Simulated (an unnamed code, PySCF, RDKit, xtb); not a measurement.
# AlGeSiH6F: a search for the lowest isomer, part 3 of 3

Given the formula AlGeSiH6F and nothing else, which arrangement of the atoms is the most stable in the gas at 298.15 K, and what are its properties?

xtb, the unnamed code and PySCF; isolated molecules. Earlier steps stand in the parts before.

## (16) Electronic excitations (TD-CAM-B3LYP/def2-SVPD)

An in-house driver calls PySCF's response routines at TD-CAM-B3LYP/def2-SVPD; it has no typed input.

The program printed:

```text
coarse grid: 40312 points
cycle   1  E = -2711.9668667451  dE = -8.381e-01  |g| = 6.750e-01  |ddm| = 3.080e+00
cycle   2  E = -2711.9047263740  dE =  6.214e-02  |g| = 9.684e-01  |ddm| = 1.117e+00
cycle   3  E = -2712.0470918824  dE = -1.424e-01  |g| = 7.522e-02  |ddm| = 6.047e-01
cycle   4  E = -2712.0478740113  dE = -7.821e-04  |g| = 3.277e-02  |ddm| = 9.641e-02
cycle   5  E = -2712.0480230135  dE = -1.490e-04  |g| = 4.189e-03  |ddm| = 4.065e-02
cycle   6  E = -2712.0480284744  dE = -5.461e-06  |g| = 6.842e-04  |ddm| = 9.612e-03
final grid: 80696 points
cycle   7  E = -2712.0480633994  dE = -2.509e-07  |g| = 4.506e-04  |ddm| = 2.531e-03
cycle   8  E = -2712.0480634238  dE = -2.435e-08  |g| = 4.664e-04  |ddm| = 9.748e-04
cycle   9  E = -2712.0480634639  dE = -4.010e-08  |g| = 7.971e-05  |ddm| = 3.587e-04
cycle  10  E = -2712.0480634656  dE = -1.695e-09  |g| = 1.583e-05  |ddm| = 1.094e-04
cycle  11  E = -2712.0480634658  dE = -2.046e-10  |g| = 2.573e-06  |ddm| = 6.254e-05
converged SCF energy = -2712.0480634658

Static polarisability (au): isotropic 94.754, principal 79.487 86.979 117.796

Singlet excitations
state   eV       nm        f      main configurations
  1   4.7311    262.1   0.02933   H->L 0.91
  2   6.0561    204.7   0.01874   H-1->L 0.79, H->L+1 0.13
  3   6.2407    198.7   0.07852   H->L+1 0.47, H->L+2 0.37
  4   6.5678    188.8   0.44180   H->L+2 0.53, H->L+1 0.35
  5   6.9292    178.9   0.00461   H-2->L 0.86
  6   7.1975    172.3   0.05278   H-1->L+1 0.61, H->L+5 0.16, H->L+3 0.11
  7   7.2905    170.1   0.05443   H->L+5 0.38, H-1->L+1 0.22, H->L+3 0.22
  8   7.4179    167.1   0.15792   H->L+3 0.34, H->L+6 0.21, H->L+5 0.08

Triplet excitations (Tamm-Dancoff, eV): 4.0855 5.4803 5.6366
```

The roots found:

```
excited state  energy (eV)  strength
            1        4.731    0.0293
            2        6.056    0.0187
            3        6.241    0.0785
            4        6.568    0.4418
            5        6.929    0.0046
            6        7.197    0.0528
            7        7.290    0.0544
            8        7.418    0.1579
```

## (17) NMR shieldings (GIAO PBE0/pcSseg-1)

An in-house driver calls PySCF's response routines at GIAO PBE0/pcSseg-1; it has no typed input.

The program printed:

```text
coarse grid: 40312 points
cycle   1  E = -2711.5047248511  dE = -8.380e-01  |g| = 1.011e+00  |ddm| = 2.915e+00
cycle   2  E = -2711.3439456500  dE =  1.608e-01  |g| = 1.389e+00  |ddm| = 1.315e+00
cycle   3  E = -2711.5929115256  dE = -2.490e-01  |g| = 2.418e-01  |ddm| = 9.774e-01
cycle   4  E = -2711.6008254715  dE = -7.914e-03  |g| = 5.771e-02  |ddm| = 1.544e-01
cycle   5  E = -2711.6011057311  dE = -2.803e-04  |g| = 1.020e-02  |ddm| = 4.225e-02
cycle   6  E = -2711.6011236394  dE = -1.791e-05  |g| = 1.675e-03  |ddm| = 1.342e-02
cycle   7  E = -2711.6011243701  dE = -7.307e-07  |g| = 2.527e-04  |ddm| = 2.644e-03
final grid: 80696 points
cycle   8  E = -2711.6011840795  dE = -4.011e-08  |g| = 2.897e-04  |ddm| = 1.164e-03
cycle   9  E = -2711.6011840743  dE =  5.297e-09  |g| = 3.812e-04  |ddm| = 6.128e-04
cycle  10  E = -2711.6011841006  dE = -2.630e-08  |g| = 4.961e-05  |ddm| = 2.909e-04
cycle  11  E = -2711.6011841012  dE = -6.239e-10  |g| = 5.086e-06  |ddm| = 5.753e-05
converged SCF energy = -2711.6011841012

GIAO shielding tensors (ppm)
atom      isotropic    diamagn.    paramagn.     s11        s22        s33       span
  0 Al     344.272     792.785    -448.513    218.871    341.651    472.293    253.423
  1 F      278.821     468.071    -189.250    134.017    315.628    386.819    252.803
  2 Ge    1770.776    2762.357    -991.581   1719.503   1769.181   1823.643    104.140
  3 Si     451.665     878.474    -426.810    440.537    446.860    467.597     27.060
  4 H       25.850      27.808      -1.958     22.193     22.995     32.362     10.169
  5 H       28.177      31.075      -2.898     22.102     22.732     39.696     17.594
  6 H       28.115      30.462      -2.347     22.179     22.568     39.598     17.419
  7 H       27.474      26.896       0.578     23.653     25.140     33.630      9.977
  8 H       27.634      27.023       0.611     23.857     25.566     33.478      9.621
  9 H       27.654      27.248       0.405     24.044     25.478     33.439      9.394
```

Isotropic shieldings, averaged over atoms that the bond graph makes equivalent (absolute, not shifts):

```
      atoms  shielding (ppm)
        Al1            344.3
         F2            278.8
        Ge3           1770.8
        Si4            451.7
         H5            25.85
     H6, H7            28.15
H8, H9, H10            27.59
```

## (18) The cation at the same geometry (PBE0/def2-TZVPD)

Contents of input.yaml:

```yaml
crystal:
  periodic: [false, false, false]
  atoms:
    - symbol: Al
      position_ang: [-0.711226, -0.228176, -1.682638]
    - symbol: F
      position_ang: [-0.486669, 0.514858, -3.154169]
    - symbol: Ge
      position_ang: [1.251137, -0.556830, -0.209270]
    - symbol: Si
      position_ang: [2.609430, -2.463637, -0.764106]
    - symbol: H
      position_ang: [-2.196916, -0.694781, -1.373147]
    - symbol: H
      position_ang: [0.780282, -0.734229, 1.261038]
    - symbol: H
      position_ang: [2.175051, 0.690767, -0.216417]
    - symbol: H
      position_ang: [3.728677, -2.625198, 0.203281]
    - symbol: H
      position_ang: [3.178920, -2.310914, -2.130759]
    - symbol: H
      position_ang: [1.785094, -3.704076, -0.742993]
basis:
  gaussian:
    orbitals: def2-TZVPD
hamiltonian:
  xc: pbe0
total_charge: 1
magnetization:
  spin_polarized: true
  initial_magnetization: 1
```

On the command line:

```console
$ dft run input.yaml --threads 2 --pin off --max-ram 4350MiB --events-out events.jsonl --progress --plain --runs-dir runs
```

The program printed, shortened:

```text
Warning: RAYON_NUM_THREADS=2 ignored (pool sized by the plan → 2); use --threads N
[... 2 set-up lines as earlier in the session ...]
[...]
1519 factors; their error is unknown
[...]
mean field -73785.35396124 eV, -2711.5617445665 hartree, gradient 7.0e-5 eV, S^2 0.760750; 0 other end points of the search recorded, 0 dependent functions left out
reference -73785.35400812 eV, -2711.5617462891 hartree; 37, 36 occupied and 197, 198 virtual orbitals, 1519 factors
Total energy: -73785.35400812 eV, -2711.5617462891 hartree
```

Run time: 9.3 s. Hardware: 2 threads of Intel Xeon 6975P-C (Granite Rapids), shared host; peak memory 0.96 GiB.

Difference from the parent: 9.53 eV.

## (19) The anion at the same geometry (PBE0/def2-TZVPD)

input.yaml: that of step 18 with these lines changed.

```diff
@@ -24,9 +24,6 @@
 basis:
-  gaussian:
-    orbitals: def2-TZVPD
-hamiltonian:
-  xc: pbe0
-total_charge: 1
-magnetization:
-  spin_polarized: true
-  initial_magnetization: 1
+  gaussian: {orbitals: def2-TZVPD}
+total_charge: -1
+magnetization: {spin_polarized: true, initial_magnetization: 1}
+hamiltonian: {xc: pbe0}
+scf: {lower_state_search: "off"}
```

On the command line:

```console
$ dft run input.yaml --threads 2 --pin off --max-ram 4350MiB --events-out events.jsonl --progress --plain --runs-dir runs
```

The program printed, shortened:

```text
Warning: RAYON_NUM_THREADS=2 ignored (pool sized by the plan → 2); use --threads N
[... 2 set-up lines as earlier in the session ...]
[...]
1519 factors; their error is unknown
[...]
mean field -73795.37792961 eV, -2711.9301186096 hartree, gradient 9.2e-6 eV, S^2 0.756320; 0 other end points of the search recorded, 0 dependent functions left out
reference -73795.37799057 eV, -2711.9301208495 hartree; 38, 37 occupied and 196, 197 virtual orbitals, 1519 factors
Total energy: -73795.37799057 eV, -2711.9301208495 hartree
Checks for a lower state left out: stability, starts, cluster_reference, orbital_swaps, neighbouring_geometries, increment
```

It took 6.3 s on 2 threads of Intel Xeon 6975P-C (Granite Rapids), shared host; peak memory 0.84 GiB.

Parent less the species with the added electron: 0.50 eV.

## (20) The triplet at the same geometry (PBE0/def2-TZVPD)

Contents of input.yaml:

```yaml
crystal:
  periodic: [false, false, false]
  atoms:
    - {symbol: Al, position_ang: [-0.711226, -0.228176, -1.682638]}
    - {symbol: F, position_ang: [-0.486669, 0.514858, -3.154169]}
    - {symbol: Ge, position_ang: [1.251137, -0.556830, -0.209270]}
    - {symbol: Si, position_ang: [2.609430, -2.463637, -0.764106]}
    - {symbol: H, position_ang: [-2.196916, -0.694781, -1.373147]}
    - {symbol: H, position_ang: [0.780282, -0.734229, 1.261038]}
    - {symbol: H, position_ang: [2.175051, 0.690767, -0.216417]}
    - {symbol: H, position_ang: [3.728677, -2.625198, 0.203281]}
    - {symbol: H, position_ang: [3.178920, -2.310914, -2.130759]}
    - {symbol: H, position_ang: [1.785094, -3.704076, -0.742993]}
basis:
  gaussian: {orbitals: def2-TZVPD}
magnetization: {spin_polarized: true, initial_magnetization: 2}
hamiltonian: {xc: {name: PBE0}}
```

On the command line:

```console
$ dft run input.yaml --threads 2 --pin off --max-ram 4350MiB --events-out events.jsonl --progress --plain --runs-dir runs
```

The program printed, shortened:

```text
Warning: RAYON_NUM_THREADS=2 ignored (pool sized by the plan → 2); use --threads N
[... 2 set-up lines as earlier in the session ...]
[...]
1519 factors; their error is unknown
[...]
mean field -73790.93556846 eV, -2711.7668648482 hartree, gradient 6.5e-5 eV, S^2 2.006767; 2 other end points of the search recorded, 0 dependent functions left out
reference -73790.93562301 eV, -2711.7668668529 hartree; 38, 36 occupied and 196, 198 virtual orbitals, 1519 factors
Total energy: -73790.93562301 eV, -2711.7668668529 hartree
```

Run time: 14 s. Hardware: 2 threads of Intel Xeon 6975P-C (Granite Rapids), shared host; peak memory 0.97 GiB.

It lies 3.94 eV above the singlet.

## (21) What came out

The summary covers parts 1 to 3.

| quantity | value |
| --- | --- |
| lowest structure found | [F][AlH][GeH2][SiH3], singlet, C1 |
| next finalist | [F][AlH][GeH2][SiH3], singlet, 0.2 kcal/mol higher in G |
| share at equilibrium, among the finalists | 60.1 % |
| funnel | 52 starts, 46 minima at GFN2-xTB, 19 screening runs, 2 rescued, 4 relaxed, 3 ranked |
| harmonic wavenumbers, lowest and highest (B3LYP/6-31G*) | 19 and 2250 cm⁻¹ |
| rotational constants, same geometry | 0.1457, 0.03942, 0.03415 cm⁻¹ |
| dipole moment (PBE0/def2-TZVPD) | 1.38 D |
| HOMO energy (PBE0/def2-TZVPD) | -7.71 eV |
| LUMO energy (PBE0/def2-TZVPD) | -1.88 eV |
| HOMO–LUMO gap (PBE0/def2-TZVPD) | 5.82 eV |
| lowest excitation (TD-CAM-B3LYP/def2-SVPD) | 4.73 eV (f = 0.029) |
| strongest of the states computed, same level | 6.57 eV (f = 0.442) |
| lowest triplet excitation, same level, Tamm-Dancoff | 4.09 eV |
| vertical ionisation energy | 9.53 eV |
| vertical electron affinity | 0.50 eV |
| vertical triplet less singlet | +3.94 eV |

**Reading.** The lowest structure found is `[F][AlH][GeH2][SiH3]`. The next finalist is drawn with the same bonds. At 0.2 kcal/mol the two aren't resolved. HF/STO-3G, r2SCAN-D4/def2-SVP, B3LYP/6-31G*, HF/def2-SVP and MP2/def2-SVP already put its bonding pattern lowest among the structures in one piece; GFN2-xTB favours the singlet [F][AlH]1[H][Ge]([SiH3])[H]1 ‡ (c625a, not a finalist). 8 minima inside the window were never screened. The search is not exhaustive (a finite list of starts, one conformer a finalist), so a lower isomer can't be ruled out. Patterns outside the rules of the enumeration were met only by chance. The lowest isomer need not be the one that is made and kept in a bottle, which depends on barriers.

‡ marks the bonded skeleton alone, with all bonds drawn single: no Lewis structure was assigned that passes a check against the bond lengths.
